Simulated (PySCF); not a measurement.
**Ways to converge the SCF of TeC**

Aim: find out which solver settings change the answer for TeC.

Computed with PySCF 2.14.0. Level: each script names its method and basis.

5 further runs of the same task are left out: 2 for a known fault of the program, 3 that didn't finish.

## 1. Where the work starts

TeC: 2 atoms, charge 0, spin multiplicity 1.

Bond lengths: Te1–C2 2.030 Å.

## 2. The base run

Input file input.py:

```python
from pyscf import gto, scf, mcscf, mrpt

mol = gto.M(
    atom='Te 0 0 0; C 0 0 2.03',
    basis='x2c-svpall',
    charge=0,
    spin=0,
    verbose=4,
)
mf = scf.ROHF(mol)
mf = mf.sfx2c1e()
mf.kernel()
mc = mcscf.CASSCF(mf, 5, 6)
mc.kernel()
mc.analyze()
mrpt.NEVPT(mc).kernel()
mf.dip_moment()
print('orbital energies (hartree):', mf.mo_energy[..., max(0, mol.nelec[1]-3):mol.nelec[0]+3].round(4))
```

Started as:

```console
$ python input.py
```

The log of this run is left out.

Base result: E(SCF) = -6827.977872 Eh, 10 cycles, E(CAS) − E(SCF) = -0.07984 Eh, NEVPT2 = -0.18404 Eh, μ = 1.62 D (of the SCF density).

The bond length is a typed value, not an optimised one.

## 3. Level shift 0.1 hartree

Run 1 changes level shift: none → 0.1 hartree.

input.py: that of step 2 with these lines changed.

```diff
@@ -11,2 +11,3 @@
 mf = mf.sfx2c1e()
+mf.level_shift = 0.1
 mf.kernel()
```

Started as:

```console
$ python input.py
```

Log:

```text
[lines on the frontier levels of each cycle are left out]
PySCF version 2.14.0

[INPUT] verbose = 4
[INPUT] num. atoms = 2
[INPUT] num. electrons = 58
[INPUT] charge = 0
[INPUT] spin (= nelec alpha-beta = 2S) = 0
[INPUT] symmetry False subgroup None
[INPUT] Mole.unit = angstrom
[INPUT] Symbol           X                Y                Z      unit          X                Y                Z       unit  Magmom
[INPUT]  1 Te     0.000000000000   0.000000000000   0.000000000000 AA    0.000000000000   0.000000000000   0.000000000000 Bohr   0.0
[INPUT]  2 C      0.000000000000   0.000000000000   2.030000000000 AA    0.000000000000   0.000000000000   3.836144032867 Bohr   0.0

nuclear repulsion = 81.3316698556847
number of shells = 6
number of NR pGTOs = 129
number of NR cGTOs = 50
basis = x2c-svpall
ecp = {}

******** <class 'pyscf.x2c.sfx2c1e.sfX2C1eROHF'> ********
method = sfX2C1eROHF
initial guess = minao
damping factor = 0
level_shift factor = 0.1
DIIS = <class 'pyscf.scf.diis.CDIIS'>
diis_start_cycle = 1
diis_space = 8
diis_damp = 0
SCF conv_tol = 1e-09
SCF conv_tol_grad = None
SCF max_cycles = 50
direct_scf = True
direct_scf_tol = 1e-13
num. doubly occ = 29  num. singly occ = 0

******** <class 'pyscf.x2c.sfx2c1e.SpinFreeX2CHelper'> ********
approx = 1e
xuncontract = 1
Set gradient conv threshold to 3.16228e-05
init E= -6827.64482268414
cycle= 1 E= -6827.83229720272  delta_E= -0.187  |g|= 0.564  |ddm|= 1.22
cycle= 2 E= -6827.79390271095  delta_E= 0.0384  |g|= 0.763  |ddm|= 1.06
cycle= 3 E= -6827.96507792135  delta_E= -0.171  |g|= 0.167  |ddm|= 0.435
cycle= 4 E= -6827.97640563953  delta_E= -0.0113  |g|= 0.0272  |ddm|= 0.138
cycle= 5 E= -6827.97735872997  delta_E= -0.000953  |g|= 0.0163  |ddm|= 0.0548
cycle= 6 E= -6827.97775930064  delta_E= -0.000401  |g|= 0.00685  |ddm|= 0.0475
cycle= 7 E= -6827.9778609488  delta_E= -0.000102  |g|= 0.00211  |ddm|= 0.0304
cycle= 8 E= -6827.97787084213  delta_E= -9.89e-06  |g|= 0.000691  |ddm|= 0.00996
cycle= 9 E= -6827.97787161279  delta_E= -7.71e-07  |g|= 0.000242  |ddm|= 0.00294
cycle= 10 E= -6827.97787165813  delta_E= -4.53e-08  |g|= 4.63e-05  |ddm|= 0.000585
cycle= 11 E= -6827.97787166021  delta_E= -2.08e-09  |g|= 9.12e-06  |ddm|= 0.000136
cycle= 12 E= -6827.97787166027  delta_E= -6.55e-11  |g|= 2.07e-06  |ddm|= 2.66e-05
Extra cycle  E= -6827.97787166027  delta_E=    0  |g|= 2.87e-06  |ddm|= 4.45e-06
converged SCF energy = -6827.97787166027

******** <class 'pyscf.mcscf.mc1step.CASSCF'> ********
CAS (3e+3e, 5o), ncore = 26, nvir = 19
max_cycle_macro = 50
max_cycle_micro = 4
conv_tol = 1e-07
conv_tol_grad = None
orbital rotation max_stepsize = 0.02
orbital rotation threshold for CI restart = 0.01
augmented hessian ah_max_cycle = 30
augmented hessian ah_conv_tol = 1e-12
augmented hessian ah_linear dependence = 1e-14
augmented hessian ah_level shift = 1e-08
augmented hessian ah_start_tol = 2.5
augmented hessian ah_start_cycle = 3
augmented hessian ah_grad_trust_region = 3
kf_trust_region = 3
kf_interval = 4
ci_response_space = 4
ci_grad_trust_region = 3
with_dep4 0
natorb = False
canonicalization = True
sorting_mo_energy = False
ao2mo_level = 2
internal_rotation = False
******** <class 'pyscf.fci.direct_spin1.FCISolver'> ********
max. cycles = 50
conv_tol = 1e-08
davidson only = False
linear dependence = 1e-12
level shift = 0.001
max iter space = 12
nroots = 1
pspace_size = 400
spin = None
CASCI E = -6828.03386872775  S^2 = 0.0000000
Set conv_tol_grad to 0.000316228
macro iter   1 ( 21 JK    4 micro), CASSCF E = -6828.04564945309  dE = -1.17807253e-02  S^2 = 0.0000000
               |grad[o]|=0.0741  |grad[c]|=0.0268  |ddm|=0.0277  |maxRot[o]|=0.309
macro iter   2 ( 21 JK    4 micro), CASSCF E = -6828.05263630285  dE = -6.98684976e-03  S^2 = 0.0000000
               |grad[o]|=0.0534  |grad[c]|=0.0465  |ddm|=0.0258  |maxRot[o]|=0.159
macro iter   3 ( 20 JK    4 micro), CASSCF E = -6828.05555528776  dE = -2.91898491e-03  S^2 = 0.0000000
               |grad[o]|=0.0347  |grad[c]|=0.0375  |ddm|=0.0291  |maxRot[o]|=0.125
macro iter   4 ( 20 JK    4 micro), CASSCF E = -6828.05739057648  dE = -1.83528872e-03  S^2 = 0.0000000
               |grad[o]|=0.0274  |grad[c]|=0.0176  |ddm|=0.0118  |maxRot[o]|=0.178
macro iter   5 ( 14 JK    4 micro), CASSCF E = -6828.05767432656  dE = -2.83750088e-04  S^2 = 0.0000000
               |grad[o]|=0.0136  |grad[c]|=0.00761  |ddm|=0.00736  |maxRot[o]|=0.123
macro iter   6 ( 11 JK    4 micro), CASSCF E = -6828.05771372749  dE = -3.94009294e-05  S^2 = 0.0000000
               |grad[o]|=0.00517  |grad[c]|=0.000342  |ddm|=0.000899  |maxRot[o]|=0.0232
macro iter   7 (  6 JK    2 micro), CASSCF E = -6828.05771605914  dE = -2.33164155e-06  S^2 = 0.0000000
               |grad[o]|=0.000329  |grad[c]|=9.52e-05  |ddm|=0.000451  |maxRot[o]|=0.00786
macro iter   8 (  3 JK    1 micro), CASSCF E = -6828.05771611598  dE = -5.68397809e-08  S^2 = 0.0000000
               |grad[o]|=7.48e-05  |grad[c]|=9.9e-05  |ddm|=0.00011  |maxRot[o]|=0.00108
1-step CASSCF converged in   8 macro (116 JK  27 micro) steps
CASSCF canonicalization
Density matrix diagonal elements [1.95889828 1.87993923 1.87993923 0.14061163 0.14061163]
CASSCF energy = -6828.05771611598
CASCI E = -6828.05771611598  E(CI) = -7.51135737909135  S^2 = 0.0000000
Natural occ [1.95889828 1.88345167 1.88345167 0.13709919 0.13709919]
Natural orbital (expansion on meta-Lowdin AOs) in CAS space
               #1        #2        #3        #4        #5
0 Te 1s          0.00004   0.00000  -0.00000   0.00000   0.00000
0 Te 2s         -0.00006  -0.00000   0.00000  -0.00000  -0.00000
0 Te 3s          0.00005   0.00000  -0.00000  -0.00000  -0.00000
0 Te 4s         -0.00015  -0.00000   0.00000   0.00000   0.00000
0 Te 5s         -0.09258   0.00000  -0.00000   0.00000   0.00000
0 Te 6s          0.01487   0.00000  -0.00000  -0.00000  -0.00000
0 Te 2px         0.00000  -0.00001  -0.00001   0.00002  -0.00003
0 Te 2py         0.00000  -0.00001   0.00001  -0.00003  -0.00002
0 Te 2pz        -0.00010  -0.00000   0.00000  -0.00000  -0.00000
0 Te 3px        -0.00000   0.00005   0.00004  -0.00015   0.00021
0 Te 3py        -0.00000   0.00004  -0.00005   0.00021   0.00015
0 Te 3pz         0.00069   0.00000  -0.00000   0.00000   0.00000
0 Te 4px         0.00000  -0.00047  -0.00036   0.00058  -0.00083
0 Te 4py         0.00000  -0.00036   0.00047  -0.00083  -0.00058
0 Te 4pz        -0.00154  -0.00000   0.00000  -0.00000  -0.00000
0 Te 5px        -0.00000   0.67512   0.51800   0.29947  -0.42878
0 Te 5py        -0.00000   0.51800  -0.67512  -0.42878  -0.29947
0 Te 5pz         0.07504  -0.00000   0.00000  -0.00000  -0.00000
0 Te 6px         0.00000  -0.01080  -0.00829  -0.02042   0.02924
[... 139 lines left out ...]
pop of  1 C 3dz^2         0.00495
pop of  1 C 3dxz          0.00125
pop of  1 C 3dx2-y2       0.00000
 ** Mulliken atomic charges  **
charge of    0Te =      0.20238
charge of    1C =     -0.20238
Mulliken spin population analysis on meta-Lowdin AOs:
 ** Mulliken pop on meta-lowdin orthogonal AOs  **
 ** Mulliken pop  **
pop of  0 Te 1s          -0.00000
pop of  0 Te 2s           0.00000
pop of  0 Te 3s           0.00000
pop of  0 Te 4s          -0.00000
pop of  0 Te 5s           0.00000
pop of  0 Te 6s           0.00000
pop of  0 Te 2px          0.00000
pop of  0 Te 2py         -0.00000
pop of  0 Te 2pz         -0.00000
pop of  0 Te 3px          0.00000
pop of  0 Te 3py          0.00000
pop of  0 Te 3pz          0.00000
pop of  0 Te 4px          0.00000
pop of  0 Te 4py          0.00000
pop of  0 Te 4pz         -0.00000
pop of  0 Te 5px         -0.00000
pop of  0 Te 5py         -0.00000
pop of  0 Te 5pz         -0.00000
pop of  0 Te 6px          0.00000
pop of  0 Te 6py          0.00000
pop of  0 Te 6pz          0.00000
pop of  0 Te 3dxy         0.00000
pop of  0 Te 3dyz         0.00000
pop of  0 Te 3dz^2        0.00000
pop of  0 Te 3dxz         0.00000
pop of  0 Te 3dx2-y2     -0.00000
pop of  0 Te 4dxy         0.00000
pop of  0 Te 4dyz        -0.00000
pop of  0 Te 4dz^2        0.00000
pop of  0 Te 4dxz        -0.00000
pop of  0 Te 4dx2-y2      0.00000
pop of  0 Te 5dxy        -0.00000
pop of  0 Te 5dyz         0.00000
pop of  0 Te 5dz^2       -0.00000
pop of  0 Te 5dxz         0.00000
pop of  0 Te 5dx2-y2      0.00000
pop of  1 C 1s           -0.00000
pop of  1 C 2s           -0.00000
pop of  1 C 3s           -0.00000
pop of  1 C 2px           0.00000
pop of  1 C 2py           0.00000
pop of  1 C 2pz          -0.00000
pop of  1 C 3px          -0.00000
pop of  1 C 3py          -0.00000
pop of  1 C 3pz          -0.00000
pop of  1 C 3dxy          0.00000
pop of  1 C 3dyz          0.00000
pop of  1 C 3dz^2         0.00000
pop of  1 C 3dxz          0.00000
pop of  1 C 3dx2-y2       0.00000
 ** Mulliken atomic charges  **
charge of    0Te =     52.00000
charge of    1C =      6.00000
spop of 0 Te 1s        -0.00000
spop of 0 Te 2s         0.00000
spop of 0 Te 3s         0.00000
spop of 0 Te 4s        -0.00000
spop of 0 Te 5s         0.00000
spop of 0 Te 6s         0.00000
spop of 0 Te 2px        0.00000
spop of 0 Te 2py       -0.00000
spop of 0 Te 2pz       -0.00000
spop of 0 Te 3px        0.00000
spop of 0 Te 3py        0.00000
spop of 0 Te 3pz        0.00000
spop of 0 Te 4px        0.00000
spop of 0 Te 4py        0.00000
spop of 0 Te 4pz       -0.00000
spop of 0 Te 5px       -0.00000
spop of 0 Te 5py       -0.00000
spop of 0 Te 5pz       -0.00000
spop of 0 Te 6px        0.00000
spop of 0 Te 6py        0.00000
spop of 0 Te 6pz        0.00000
spop of 0 Te 3dxy       0.00000
spop of 0 Te 3dyz       0.00000
spop of 0 Te 3dz^2      0.00000
spop of 0 Te 3dxz       0.00000
spop of 0 Te 3dx2-y2   -0.00000
spop of 0 Te 4dxy       0.00000
spop of 0 Te 4dyz      -0.00000
spop of 0 Te 4dz^2      0.00000
spop of 0 Te 4dxz      -0.00000
spop of 0 Te 4dx2-y2    0.00000
spop of 0 Te 5dxy      -0.00000
spop of 0 Te 5dyz       0.00000
spop of 0 Te 5dz^2     -0.00000
spop of 0 Te 5dxz       0.00000
spop of 0 Te 5dx2-y2    0.00000
spop of 1 C 1s         -0.00000
spop of 1 C 2s         -0.00000
spop of 1 C 3s         -0.00000
spop of 1 C 2px         0.00000
spop of 1 C 2py         0.00000
spop of 1 C 2pz        -0.00000
spop of 1 C 3px        -0.00000
spop of 1 C 3py        -0.00000
spop of 1 C 3pz        -0.00000
spop of 1 C 3dxy        0.00000
spop of 1 C 3dyz        0.00000
spop of 1 C 3dz^2       0.00000
spop of 1 C 3dxz        0.00000
spop of 1 C 3dx2-y2     0.00000
Mulliken atomic spins:
spin of  0Te =      0.00000
spin of  1C =      0.00000

******** <class 'pyscf.mrpt.nevpt2.NEVPT'> ********
NEVPT2 (3e+3e, 5o), ncore = 26, nvir = 19
root = 0
Natural occ [1.95889828 1.88345167 1.88345167 0.13709919 0.13709919]
Natural orbital (expansion on meta-Lowdin AOs) in CAS space
               #1        #2        #3        #4        #5
0 Te 1s          0.00004   0.00000  -0.00000   0.00000   0.00000
0 Te 2s         -0.00006  -0.00000   0.00000  -0.00000  -0.00000
0 Te 3s          0.00005   0.00000  -0.00000  -0.00000  -0.00000
0 Te 4s         -0.00015  -0.00000   0.00000   0.00000   0.00000
0 Te 5s         -0.09258   0.00000  -0.00000   0.00000   0.00000
0 Te 6s          0.01487   0.00000  -0.00000  -0.00000  -0.00000
0 Te 2px         0.00000  -0.00001  -0.00001   0.00002  -0.00003
0 Te 2py         0.00000  -0.00001   0.00001  -0.00003  -0.00002
0 Te 2pz        -0.00010  -0.00000   0.00000  -0.00000  -0.00000
0 Te 3px        -0.00000   0.00005   0.00004  -0.00015   0.00021
0 Te 3py        -0.00000   0.00004  -0.00005   0.00021   0.00015
0 Te 3pz         0.00069   0.00000  -0.00000   0.00000   0.00000
0 Te 4px         0.00000  -0.00047  -0.00036   0.00058  -0.00083
0 Te 4py         0.00000  -0.00036   0.00047  -0.00083  -0.00058
0 Te 4pz        -0.00154  -0.00000   0.00000  -0.00000  -0.00000
0 Te 5px        -0.00000   0.67512   0.51800   0.29947  -0.42878
0 Te 5py        -0.00000   0.51800  -0.67512  -0.42878  -0.29947
0 Te 5pz         0.07504  -0.00000   0.00000  -0.00000  -0.00000
0 Te 6px         0.00000  -0.01080  -0.00829  -0.02042   0.02924
0 Te 6py         0.00000  -0.00829   0.01080   0.02924   0.02042
0 Te 6pz        -0.00287   0.00000  -0.00000   0.00000   0.00000
0 Te 3dxy        0.00000   0.00000  -0.00000  -0.00000  -0.00000
0 Te 3dyz        0.00000  -0.00018   0.00023  -0.00047  -0.00033
0 Te 3dz^2      -0.00068  -0.00000   0.00000  -0.00000  -0.00000
0 Te 3dxz        0.00000  -0.00023  -0.00018   0.00033  -0.00047
0 Te 3dx2-y2    -0.00000   0.00000   0.00000   0.00000  -0.00000
0 Te 4dxy       -0.00000  -0.00000   0.00000   0.00000   0.00000
0 Te 4dyz        0.00000  -0.00150   0.00196  -0.00439  -0.00306
0 Te 4dz^2       0.00262  -0.00000  -0.00000  -0.00000  -0.00000
0 Te 4dxz        0.00000  -0.00196  -0.00150   0.00306  -0.00439
0 Te 4dx2-y2     0.00000  -0.00000  -0.00000  -0.00000   0.00000
0 Te 5dxy        0.00000   0.00000  -0.00000   0.00000   0.00000
0 Te 5dyz       -0.00000   0.02935  -0.03825   0.02606   0.01820
0 Te 5dz^2       0.01073  -0.00000   0.00000  -0.00000  -0.00000
0 Te 5dxz       -0.00000   0.03825   0.02935  -0.01820   0.02606
0 Te 5dx2-y2    -0.00000   0.00000   0.00000  -0.00000   0.00000
1 C 1s           0.01590   0.00000  -0.00000  -0.00000  -0.00000
1 C 2s           0.90799   0.00000  -0.00000   0.00000   0.00000
1 C 3s           0.04975   0.00000  -0.00000  -0.00000  -0.00000
1 C 2px         -0.00000   0.41382   0.31751  -0.48725   0.69766
1 C 2py         -0.00000   0.31751  -0.41382   0.69766   0.48725
1 C 2pz          0.39729   0.00000  -0.00000   0.00000   0.00000
1 C 3px         -0.00000   0.02056   0.01578  -0.00142   0.00203
1 C 3py         -0.00000   0.01578  -0.02056   0.00203   0.00142
1 C 3pz          0.01806   0.00000  -0.00000  -0.00000  -0.00000
1 C 3dxy         0.00000   0.00000  -0.00000   0.00000   0.00000
1 C 3dyz         0.00000  -0.01552   0.02023  -0.00199  -0.00139
1 C 3dz^2       -0.01031  -0.00000   0.00000  -0.00000  -0.00000
1 C 3dxz         0.00000  -0.02023  -0.01552   0.00139  -0.00199
1 C 3dx2-y2     -0.00000   0.00000   0.00000  -0.00000   0.00000
<CAS-nat-orb|mo-hf>  27     25       0.43919045
<CAS-nat-orb|mo-hf>  27     26      -0.73620546
<CAS-nat-orb|mo-hf>  27     27       0.51319961
<CAS-nat-orb|mo-hf>  28     28       0.84932110
<CAS-nat-orb|mo-hf>  28     29       0.52534899
<CAS-nat-orb|mo-hf>  29     28      -0.52534899
<CAS-nat-orb|mo-hf>  29     29       0.84932110
<CAS-nat-orb|mo-hf>  30     30       0.97371263
<CAS-nat-orb|mo-hf>  31     31       0.97371263
Sr    (-1)',   E = -0.02400729460895
Si    (+1)',   E = -0.00013596320065
Sijrs (0)  ,   E = -0.04147851539370
Sijr  (+1) ,   E = -0.00625512936415
Srsi  (-1) ,   E = -0.04230779491006
Srs   (-2) ,   E = -0.02752655097797
Sij   (+2) ,   E = -0.00057654249471
Sir   (0)' ,   E = -0.04175641334788
Nevpt2 Energy = -0.184044204298069
Dipole moment(X, Y, Z, Debye): -0.00000, -0.00000, -1.62086
orbital energies (hartree): [-0.4211 -0.3567 -0.3567  0.0153  0.0153  0.1441]
```

It took 3.6 s on 1 thread, shared host.

This run: E(SCF) = -6827.977872 Eh (no change), 12 cycles, E(CAS) − E(SCF) = -0.07984 Eh, NEVPT2 = -0.18404 Eh, μ = 1.62 D (of the SCF density).

Natural occupations of the active orbitals: 1.96, 1.88, 1.88, 0.14, 0.14. 4 lie more than 0.1 from a whole number, so several configurations matter.

(Continued in part 2 of 4.)
